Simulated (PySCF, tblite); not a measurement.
# C₈H₁₅B: geometry, infrared bands and NMR shifts

Aim: predict the infrared bands and NMR shifts of C₈H₁₅B (`B[C@@H](C(=C)C)C(=C)CC`).

Computed with tblite 0.8.0 and PySCF 2.14.0, with density-fitted response routines of our own, on a single molecule in the gas phase. Atoms are numbered from 0 throughout.

## (1) The molecule as given

24 atoms, charge 0, multiplicity 1; geometry from: force field or distance geometry start.

Bonds of the start (Å): B0–C1 1.61, C1–C2 1.49, C2–C3 1.33, C2–C4 1.50, C1–C5 1.48, C5–C6 1.35, C5–C7 1.50, C7–C8 1.52, B0–H9 1.16, B0–H10 1.17, C1–H11 1.10, C3–H12 1.08, C3–H13 1.09, C4–H14 1.11, C4–H15 1.10, C4–H16 1.13, C6–H17 1.07, C6–H18 1.10, C7–H19 1.09, C7–H20 1.13, C8–H21 1.10, C8–H22 1.10, C8–H23 1.12.

## (2) Optimising the geometry with GFN2-xTB

The job: settings as JSON, then the geometry in Å.

```
{"job": {"kind": "relax", "xc": "GFN2-xTB", "basis": "xTB"}, "charge": 0, "multiplicity": 1}
B     -0.102200    -2.108700    -1.236100
C     -0.559300    -0.602500    -0.889100
C     -1.473000    -0.660900     0.287200
C     -1.841500    -1.820900     0.834800
C     -2.078000     0.556800     0.917700
C      0.687700     0.155100    -0.629100
C      1.876400    -0.476900    -0.744600
C      0.726900     1.601900    -0.246500
C      2.169200     2.057000    -0.071000
H     -0.545800    -2.692300    -2.139400
H      0.382800    -2.721700    -0.361900
H     -1.087400    -0.207300    -1.768600
H     -1.478800    -2.778900     0.485900
H     -2.513400    -1.871400     1.689700
H     -1.649300     0.778600     1.913200
H     -2.033000     1.405200     0.222300
H     -3.170900     0.380600     1.123600
H      2.816700    -0.004900    -0.574600
H      1.917300    -1.541200    -1.010500
H      0.129600     2.250000    -0.882200
H      0.281300     1.649300     0.792400
H      2.662900     1.537900     0.761400
H      2.745100     1.997300    -1.006800
H      2.124900     3.137700     0.206800
```

Command:

```
$ OMP_NUM_THREADS=1 python probes_run.py task.json out
```

This one command runs all jobs of the session in turn.

The program printed:

```text
step      E/eV     max force
  0    -704.98520    2.229
  1    -705.17829    1.537
  2    -705.24157    0.740
  3    -705.29365    0.544
  4    -705.36597    0.395
  5    -705.38845    0.383
  6    -705.41005    0.291
  7    -705.42808    0.315
  8    -705.45058    0.351
  9    -705.47101    0.409
 10    -705.49078    0.401
 11    -705.50822    0.275
 12    -705.52351    0.276
 13    -705.53526    0.252
 14    -705.54440    0.194
 15    -705.55259    0.191
 16    -705.55953    0.175
 17    -705.56459    0.146
 18    -705.56841    0.117
 19    -705.57191    0.149
 20    -705.57515    0.133
 21    -705.57777    0.108
 22    -705.57992    0.097
 23    -705.58207    0.108
 24    -705.58436    0.119
 25    -705.58662    0.107
 26    -705.58855    0.121
 27    -705.58994    0.099
 28    -705.59089    0.066
 29    -705.59169    0.061
 30    -705.59250    0.069
 31    -705.59332    0.065
 32    -705.59413    0.072
 33    -705.59490    0.065
 34    -705.59569    0.063
 35    -705.59661    0.074
 36    -705.59770    0.081
 37    -705.59888    0.075
 38    -705.60017    0.087
 39    -705.60173    0.103
 40    -705.60377    0.113
 41    -705.60618    0.143
 42    -705.60847    0.132
 43    -705.61033    0.100
 44    -705.61200    0.105
 45    -705.61395    0.118
 46    -705.61646    0.123
 47    -705.61931    0.127
 48    -705.62214    0.108
 49    -705.62496    0.124
 50    -705.62803    0.121
 51    -705.63129    0.176
 52    -705.63327    0.222
 53    -705.63754    0.204
 54    -705.64155    0.142
 55    -705.64835    0.143
 56    -705.65294    0.197
 57    -705.65849    0.208
 58    -705.66227    0.158
 59    -705.66528    0.173
 60    -705.66985    0.159
 61    -705.67757    0.232
 62    -705.68332    0.211
 63    -705.68973    0.142
 64    -705.69611    0.169
 65    -705.70303    0.239
 66    -705.70839    0.197
 67    -705.71453    0.164
 68    -705.71714    0.432
 69    -705.72670    0.201
 70    -705.73484    0.214
 71    -705.75545    0.347
 72    -705.76658    0.375
 73    -705.78118    0.375
 74    -705.80122    0.325
 75    -705.81856    0.275
 76    -705.83140    0.261
 77    -705.84230    0.361
 78    -705.85450    0.337
 79    -705.86556    0.265
 80    -705.88167    0.326
 81    -705.89184    0.273
 82    -705.90258    0.229
 83    -705.91013    0.136
 84    -705.91314    0.147
 85    -705.91739    0.187
 86    -705.92228    0.204
 87    -705.92794    0.195
 88    -705.93154    0.219
 89    -705.93428    0.184
 90    -705.93682    0.118
 91    -705.93948    0.110
 92    -705.94185    0.131
 93    -705.94392    0.116
 94    -705.94574    0.102
 95    -705.94767    0.095
 96    -705.95002    0.104
 97    -705.95223    0.110
 98    -705.95413    0.073
 99    -705.95549    0.085
100    -705.95654    0.072
101    -705.95753    0.077
102    -705.95847    0.056
103    -705.95941    0.067
104    -705.96045    0.093
105    -705.96177    0.106
106    -705.96346    0.102
107    -705.96548    0.104
108    -705.96755    0.102
109    -705.96947    0.091
110    -705.97114    0.090
111    -705.97261    0.075
112    -705.97380    0.071
113    -705.97485    0.067
114    -705.97598    0.077
115    -705.97714    0.095
116    -705.97822    0.072
117    -705.97931    0.077
118    -705.98071    0.086
119    -705.98188    0.067
120    -705.98327    0.075
121    -705.98410    0.063
122    -705.98471    0.047
123    -705.98531    0.047
124    -705.98602    0.052
125    -705.98667    0.055
126    -705.98713    0.073
127    -705.98747    0.053
128    -705.98782    0.041
129    -705.98822    0.036
130    -705.98862    0.038
131    -705.98896    0.037
132    -705.98936    0.038
133    -705.98980    0.040
134    -705.99026    0.054
135    -705.99073    0.060
136    -705.99125    0.053
137    -705.99179    0.054
138    -705.99233    0.054
139    -705.99290    0.056
140    -705.99361    0.069
141    -705.99454    0.070
142    -705.99561    0.068
143    -705.99660    0.114
144    -705.99776    0.091
145    -705.99898    0.106
146    -706.00091    0.079
147    -706.00215    0.072
148    -706.00348    0.090
149    -706.00442    0.103
150    -706.00539    0.112
151    -706.00660    0.088
152    -706.00803    0.074
153    -706.00916    0.063
154    -706.01008    0.075
155    -706.01143    0.062
156    -706.01249    0.056
157    -706.01310    0.052
158    -706.01347    0.041
159    -706.01377    0.081
160    -706.01409    0.040
161    -706.01435    0.031
162    -706.01466    0.035
163    -706.01498    0.032
164    -706.01531    0.032
165    -706.01562    0.030
166    -706.01592    0.033
167    -706.01624    0.035
168    -706.01655    0.033
169    -706.01682    0.034
170    -706.01704    0.025
171    -706.01721    0.026
172    -706.01735    0.024
173    -706.01749    0.026
174    -706.01761    0.027
175    -706.01772    0.026
176    -706.01785    0.030
177    -706.01799    0.028
178    -706.01816    0.025
179    -706.01831    0.023
180    -706.01846    0.026
181    -706.01864    0.036
182    -706.01889    0.040
183    -706.01921    0.038
184    -706.01953    0.032
185    -706.01977    0.027
186    -706.01993    0.032
187    -706.02008    0.025
188    -706.02033    0.028
189    -706.02055    0.029
190    -706.02074    0.028
191    -706.02089    0.025
192    -706.02105    0.026
193    -706.02122    0.022
194    -706.02137    0.030
195    -706.02150    0.041
196    -706.02166    0.029
197    -706.02184    0.029
198    -706.02203    0.027
199    -706.02213    0.033
200    -706.02225    0.023
201    -706.02235    0.016
202    -706.02244    0.015
203    -706.02249    0.016
204    -706.02255    0.018
205    -706.02260    0.019
206    -706.02267    0.018
207    -706.02274    0.016
208    -706.02283    0.015
209    -706.02292    0.018
210    -706.02302    0.020
211    -706.02312    0.020
212    -706.02324    0.023
213    -706.02335    0.020
214    -706.02345    0.026
215    -706.02350    0.017
216    -706.02356    0.017
217    -706.02362    0.013
218    -706.02367    0.014
219    -706.02371    0.013
220    -706.02375    0.015
221    -706.02380    0.013
222    -706.02386    0.016
223    -706.02395    0.019
224    -706.02405    0.019
225    -706.02414    0.016
226    -706.02421    0.016
227    -706.02427    0.018
228    -706.02433    0.020
229    -706.02439    0.020
230    -706.02448    0.018
231    -706.02456    0.017
232    -706.02465    0.018
233    -706.02476    0.022
234    -706.02488    0.025
235    -706.02502    0.023
236    -706.02519    0.021
237    -706.02530    0.018
238    -706.02536    0.016
239    -706.02541    0.013
240    -706.02546    0.013
241    -706.02550    0.012
242    -706.02553    0.012
243    -706.02555    0.011
244    -706.02557    0.009
```

Along the way: (not every step is listed)

```csv
step,energy from step 0 (eV),largest force (eV/Å)
0,0.0000,2.2286
1,-0.1931,1.5369
2,-0.2564,0.7397
3,-0.3084,0.5436
4,-0.3808,0.3949
5,-0.4033,0.3832
6,-0.4248,0.2909
7,-0.4429,0.3148
8,-0.4654,0.3506
31,-0.6081,0.0651
54,-0.6564,0.1421
77,-0.8571,0.3610
100,-0.9713,0.0722
123,-1.0001,0.0475
146,-1.0157,0.0790
169,-1.0316,0.0336
192,-1.0358,0.0264
215,-1.0383,0.0168
238,-1.0402,0.0163
239,-1.0402,0.0135
240,-1.0403,0.0127
241,-1.0403,0.0122
242,-1.0403,0.0124
243,-1.0403,0.0110
244,-1.0404,0.0087
```

Close pairs (by a distance rule), those that changed most:

```csv
bond,before (Å),after (Å),change (Å)
C7–H20,1.131,1.092,-0.040
B0–C1,1.612,1.572,-0.040
C4–H16,1.126,1.088,-0.038
C8–H23,1.117,1.088,-0.029
C5–C6,1.351,1.323,-0.028
C1–C2,1.491,1.515,+0.024
C6–H18,1.098,1.076,-0.022
C1–C5,1.482,1.504,+0.022
```

The final coordinates are the input of the step that follows.

## (3) Vibrational analysis with GFN2-xTB

The job: settings as JSON, then the geometry in Å.

```
{"job": {"kind": "ir", "xc": "GFN2-xTB", "basis": "xTB"}, "charge": 0, "multiplicity": 1}
B     -0.689985    -1.760165    -1.371505
C     -0.142603    -0.379028    -0.856694
C     -1.322932    -0.408310     0.092315
C     -1.339625    -1.232760     1.142116
C     -2.469311     0.504044    -0.220135
C      1.193994    -0.263679    -0.177380
C      2.198203    -1.085890    -0.433175
C      1.356531     0.905787     0.759296
C      1.525965     2.218007    -0.009433
H     -1.566006    -1.780974    -2.148506
H     -0.246890    -2.766119    -0.978483
H     -0.258002     0.466272    -1.538097
H     -0.495343    -1.852223     1.387600
H     -2.181127    -1.275508     1.815503
H     -2.182036     1.534881    -0.007455
H     -2.735384     0.443507    -1.273358
H     -3.344398     0.260239     0.378779
H      3.159215    -0.971085     0.041129
H      2.100254    -1.903219    -1.126000
H      0.482153     0.980588     1.410688
H      2.235443     0.748965     1.387766
H      2.383136     2.155808    -0.676740
H      0.642923     2.437063    -0.605030
H      1.684091     3.043566     0.681283
```

The program printed:

```text
mode    cm-1     km/mol
  1      30.1      0.10
  2      60.6      0.09
  3     102.4      0.88
  4     113.6      5.96
  5     153.2      0.13
  6     164.2      5.23
  7     215.2      0.10
  8     231.9      1.36
  9     270.4      1.13
 10     338.5      0.19
 11     380.1      0.49
 12     422.2      5.28
 13     439.8      5.90
 14     495.7      5.79
 15     511.4      6.77
 16     615.8      1.21
 17     688.1      2.06
 18     708.5      0.34
 19     751.9     10.93
 20     821.3     82.80
 21     829.0      6.56
 22     877.8     32.03
 23     890.1     18.20
 24     895.6     26.66
 25     902.6     17.55
 26     951.5      8.27
 27     966.2      1.49
 28    1013.7     14.63
 29    1026.6      6.53
 30    1040.3      2.91
 31    1055.7      1.66
 32    1079.6      0.71
 33    1086.0      6.80
 34    1117.2     11.39
 35    1198.5     70.74
 36    1219.7     15.60
 37    1233.3      8.36
 38    1260.2      4.86
 39    1315.1      5.29
 40    1334.2     16.01
 41    1395.4      3.21
 42    1408.4      1.70
 43    1413.1      7.44
 44    1415.0      1.52
 45    1480.0      3.43
 46    1484.2      4.39
 47    1488.8      0.87
 48    1504.1      1.97
 49    1506.6      1.43
 50    1666.4     19.55
 51    1723.3     21.65
 52    2630.8    134.38
 53    2674.4    110.07
 54    2956.8     32.21
 55    2964.6     33.47
 56    2982.4     32.36
 57    2993.7     24.12
 58    3027.8     48.89
 59    3030.7     28.41
 60    3031.7     53.64
 61    3032.3     20.27
 62    3038.0     28.22
 63    3092.8     23.98
 64    3097.6     37.49
 65    3131.0     42.57
 66    3138.1     26.86
```

Which atoms move in the most intense modes:

```csv
cm⁻¹,km/mol,atoms
821,82.8,"H10 30 %, H9 28 %, B0 14 %"
1198,70.7,"H9 38 %, H10 33 %, B0 17 %"
2631,134.4,"H9 82 %, H10 13 %"
2674,110.1,"H10 80 %, H9 10 %, B0 10 %"
3028,48.9,H23 79 %
3032,53.6,"H21 65 %, H22 23 %"
3098,37.5,"H17 81 %, H18 14 %"
3131,42.6,"H18 79 %, H17 12 %"
```

## (4) NMR shieldings: PBE0/pcSseg-1

Same as in step 3 but for these lines:

```diff
@@ -1,2 +1,2 @@
-{"job": {"kind": "ir", "xc": "GFN2-xTB", "basis": "xTB"}, "charge": 0, "multiplicity": 1}
+{"job": {"kind": "nmr", "xc": "PBE0", "basis": "pcSseg-1"}, "charge": 0, "multiplicity": 1}
 B     -0.689985    -1.760165    -1.371505
```

Level: GIAO PBE0/pcSseg-1 NMR shielding, non-relativistic, gas phase.

The program printed:

```text
coarse grid: 19080 points
cycle   1  E = -338.0790882817  dE =  9.113e-01  |g| = 4.682e-01  |ddm| = 4.282e+00
cycle   2  E = -338.0849283476  dE = -5.840e-03  |g| = 4.614e-01  |ddm| = 9.463e-01
cycle   3  E = -338.1418239680  dE = -5.690e-02  |g| = 3.077e-02  |ddm| = 4.916e-01
cycle   4  E = -338.1419752968  dE = -1.513e-04  |g| = 2.038e-02  |ddm| = 5.544e-02
cycle   5  E = -338.1420659172  dE = -9.062e-05  |g| = 8.174e-03  |ddm| = 2.631e-02
cycle   6  E = -338.1420822072  dE = -1.629e-05  |g| = 1.974e-03  |ddm| = 8.958e-03
cycle   7  E = -338.1420832333  dE = -1.026e-06  |g| = 2.436e-04  |ddm| = 2.310e-03
final grid: 181456 points
cycle   8  E = -338.1970251071  dE = -8.102e-05  |g| = 9.849e-03  |ddm| = 5.907e-02
cycle   9  E = -338.1970190096  dE =  6.098e-06  |g| = 1.097e-02  |ddm| = 2.123e-02
cycle  10  E = -338.1970507394  dE = -3.173e-05  |g| = 1.971e-03  |ddm| = 1.245e-02
cycle  11  E = -338.1970516882  dE = -9.488e-07  |g| = 3.677e-04  |ddm| = 2.136e-03
cycle  12  E = -338.1970517194  dE = -3.120e-08  |g| = 1.101e-04  |ddm| = 4.065e-04
cycle  13  E = -338.1970517228  dE = -3.465e-09  |g| = 3.355e-05  |ddm| = 1.565e-04
cycle  14  E = -338.1970517231  dE = -2.774e-10  |g| = 8.888e-06  |ddm| = 4.683e-05
converged SCF energy = -338.1970517231

GIAO shielding tensors (ppm)
atom      isotropic    diamagn.    paramagn.     s11        s22        s33       span
  0 B       61.406     196.649    -135.242     15.601     37.247    131.371    115.770
  1 C      131.058     250.360    -119.302     92.770    135.492    164.913     72.143
  2 C       51.034     265.689    -214.655    -59.638     46.269    166.470    226.108
  3 C       48.867     254.210    -205.344    -70.464     59.549    157.515    227.979
  4 C      157.316     246.390     -89.073    136.354    147.746    187.848     51.494
  5 C       23.027     261.453    -238.426   -100.550     16.927    152.704    253.254
  6 C       65.279     253.102    -187.823    -38.208     88.178    145.868    184.076
  7 C      151.800     246.862     -95.062    137.428    146.424    171.547     34.119
  8 C      168.228     247.596     -79.368    152.239    166.317    186.127     33.888
  9 H       27.223      31.569      -4.346     24.360     26.639     30.668      6.308
 10 H       26.488      33.016      -6.528     22.226     27.423     29.816      7.590
 11 H       27.821      34.812      -6.992     24.258     28.773     30.432      6.174
 12 H       26.486      33.619      -7.133     21.904     25.481     32.072     10.168
 13 H       25.565      31.459      -5.895     22.024     24.969     29.700      7.676
 14 H       29.498      30.556      -1.058     25.307     28.890     34.297      8.991
 15 H       29.730      29.828      -0.098     25.629     28.467     35.095      9.466
 16 H       29.756      29.506       0.250     25.712     27.771     35.786     10.074
 17 H       26.378      31.914      -5.536     23.201     25.170     30.763      7.562
 18 H       26.445      32.981      -6.536     22.933     25.075     31.327      8.393
 19 H       29.493      33.168      -3.675     25.313     30.241     32.924      7.611
 20 H       29.663      32.427      -2.764     25.277     28.822     34.890      9.613
 21 H       30.758      29.800       0.958     26.845     28.866     36.564      9.720
 22 H       30.310      31.734      -1.423     25.276     30.991     34.665      9.389
 23 H       30.478      28.752       1.726     26.478     27.248     37.708     11.230
```

It took 1.9 min on 1 thread of Arm Neoverse N1, shared host; peak memory 1.1 GiB.

The references, computed at this level on geometries of the same kind, shield at (ppm): ¹H TMS 31.72, ¹³C TMS 186.9, ¹¹B BF3·OEt2 100.1. Their shielding less the atom's gives the shift. The references are single molecules in the gas phase. Atoms listed in one row are averaged.

```csv
atoms,environment,σ (ppm),δ (ppm),δ scaled to CDCl3
C5,fully substituted alkene carbon,23.0,163.9,158.0
C3,terminal =CH2 carbon,48.9,138.1,132.8
C2,fully substituted alkene carbon,51.0,135.9,130.7
C6,terminal =CH2 carbon,65.3,121.6,116.8
C1,allylic sp3 CH bonded to B,131.1,55.9,52.6
C7,allylic sp3 CH2,151.8,35.1,32.4
C4,allylic methyl carbon,157.3,29.6,27.0
C8,methyl carbon,168.2,18.7,16.3
H13,hydrogen on a terminal =CH2 carbon,25.56,6.15,5.91
H17,hydrogen on a terminal =CH2 carbon,26.38,5.34,5.14
H18,hydrogen on a terminal =CH2 carbon,26.45,5.27,5.08
H12,hydrogen on a terminal =CH2 carbon,26.49,5.23,5.04
"H9, H10",hydrogen on a boron bonded to C,26.86,4.86,–
H11,hydrogen on an allylic sp3 CH bonded to B,27.82,3.90,3.78
H19,hydrogen on an allylic sp3 CH2,29.49,2.22,2.20
"H14, H15, H16",hydrogen on an allylic methyl carbon,29.66,2.06,2.04
H20,hydrogen on an allylic sp3 CH2,29.66,2.05,2.04
"H21, H22, H23",hydrogen on a methyl carbon,30.52,1.20,1.24
B0,"boron bonded to C, 2 H",61.4,38.7,–
```

The scaled column applies a straight-line fit of computed shieldings to shifts measured in CDCl3 (root-mean-square error 0.16 ppm for H, 1.9 ppm for C).

The run also stored atomic charges by several schemes (e):

```csv
atoms,Mulliken,IAO,Hirshfeld,ESP fit
B0,0.14,-0.03,0.09,0.04
C1,-0.18,-0.25,-0.09,0.09
C2,-0.61,0.06,0.04,0.35
C3,0.03,-0.29,-0.07,-0.53
C4,-0.11,-0.42,-0.11,-0.49
C5,-0.36,0.03,0.02,-0.04
C6,-0.05,-0.34,-0.11,-0.59
C7,-0.12,-0.26,-0.07,0.20
C8,-0.27,-0.41,-0.12,-0.29
```

Mayer bond orders: B0–C1 0.91, C1–C2 0.91, C2–C3 1.86, C2–C4 1.04, C1–C5 1.00, C5–C6 2.01, C5–C7 1.03, C7–C8 1.04.

Orbitals, density, ELF and potential are computed afterwards from the orbital file.

Frontier orbitals at PBE0/pcSseg-1, with the share of their density that lies nearest to each atom:

```csv
orbital,energy (eV),lies on
HOMO,-7.08,C6 35 %; C5 27 %
LUMO,-0.94,B0 29 %; C3 22 %; C2 10 %
```

ELF in a plane through or near 7 of the atoms.

Ten even steps from ' ' (0.00) to '@' (1.00):
```
                                                        
                                                        
                                                        
            ....                ----..                  
        ..##@@@@++          ..@@@@@@%%..                
        ==@@@@@@##::..      --@@@@@@@@----**++..        
        --@@@@@@%%==--::    ..%%@@@@%%**@@@@@@++        
          --##**::++==..      ..==**::--@@@@@@==..      
          ::==++##%%++::    ..==**%%@@**====::          
          ....::++******::::++%%::..++++..              
                ..**%%++++%%**%%##++**++::              
                ..++--==--%%++==------::..              
          ..++##**++##%%**--..::::--::..                
          **@@@@@@::++--++    ++@@@@@@**..              
          ++@@@@%%**%%@@%%::  %%@@@@@@@@--              
          ..++**----%%@@%%::  ##@@@@@@@@--              
                  ..==**++    ..%%@@@@++                
                                                        
                                                        
                                                        
```
The map spans 11.2 Å across and 10.7 Å up, centred on the molecule. Atoms in the plane (x, y in Å): C2 (1.4, 0.2), C4 (2.0, 1.5), C5 (-1.0, -0.7), C6 (-1.5, -1.9), H10 (1.4, -2.5), H14 (1.3, 2.3), H23 (-2.8, 2.1).

log10 of the density (e/Å³) in the same plane.

Ten even steps from '0' (-4.0) to '9' (1.4):
```
0000000000000000000000000000
0000000000000000000000000000
0000000110000000111100000000
0000122322211112333222100000
0002344544332234555443321000
0012356665443345666555432100
0023457776554345777776543100
0023456787654445678876543100
0023456777665456777765432100
0012345667766667887654321000
0001234566777777777654321000
0001234456798776666544311000
0001234667877656666543211000
0001245778976555666543210000
0001235667776545676543200000
0001134556665445565432100000
0000012334444333444321000000
0000000122222212222210000000
0000000000000000000000000000
0000000000000000000000000000
```
The map spans 11.2 Å across and 10.7 Å up, centred on the molecule. Atoms in the plane (x, y in Å): C2 (1.4, 0.2), C4 (2.0, 1.5), C5 (-1.0, -0.7), C6 (-1.5, -1.9), H10 (1.4, -2.5), H14 (1.3, 2.3), H23 (-2.8, 2.1).

On the surface of density 0.002 e/bohr³ the electrostatic potential runs from -0.66 V near C6 to 0.83 V near H13.

## (5) Results

```
                                                              quantity                                                           value
                             strongest single infrared mode (GFN2-xTB)                                           2631 cm⁻¹, 134 km/mol
                                          zero-point energy (GFN2-xTB)                                                  128.8 kcal/mol
                                ¹³C shifts against TMS (PBE0/pcSseg-1)          163.9, 138.1, 135.9, 121.6, 55.9, 35.1, 29.6, 18.7 ppm
¹H shifts against TMS (PBE0/pcSseg-1, means over atoms taken as alike)  6.15, 5.34, 5.27, 5.23, 4.86, 3.90, 2.22, 2.06, 2.05, 1.20 ppm
                           ¹¹B shifts against BF3·OEt2 (PBE0/pcSseg-1)                                                        38.7 ppm
                                 surface potential, least and greatest                                              -0.66 V and 0.83 V
```

In words: Relaxing lowered the energy by 1.040 eV in 244 steps; the close pair that moved most is C7–H20, from 1.131 to 1.092 Å. No mode is imaginary among the 66: a minimum at this level. The strongest single mode, at 2631 cm⁻¹, moves mainly H9. GFN2-xTB is a fitted tight-binding method: band positions and strengths are rough. Its intensities can rank the bands wrongly. At PBE0/pcSseg-1: The widest tensor belongs to C5: span 253 ppm, with a paramagnetic part of -238 ppm. At PBE0/pcSseg-1, counted by nearest atom on the grid, the HOMO lies on C6 35 %; C5 27 %, the LUMO on B0 29 %; C3 22 %.
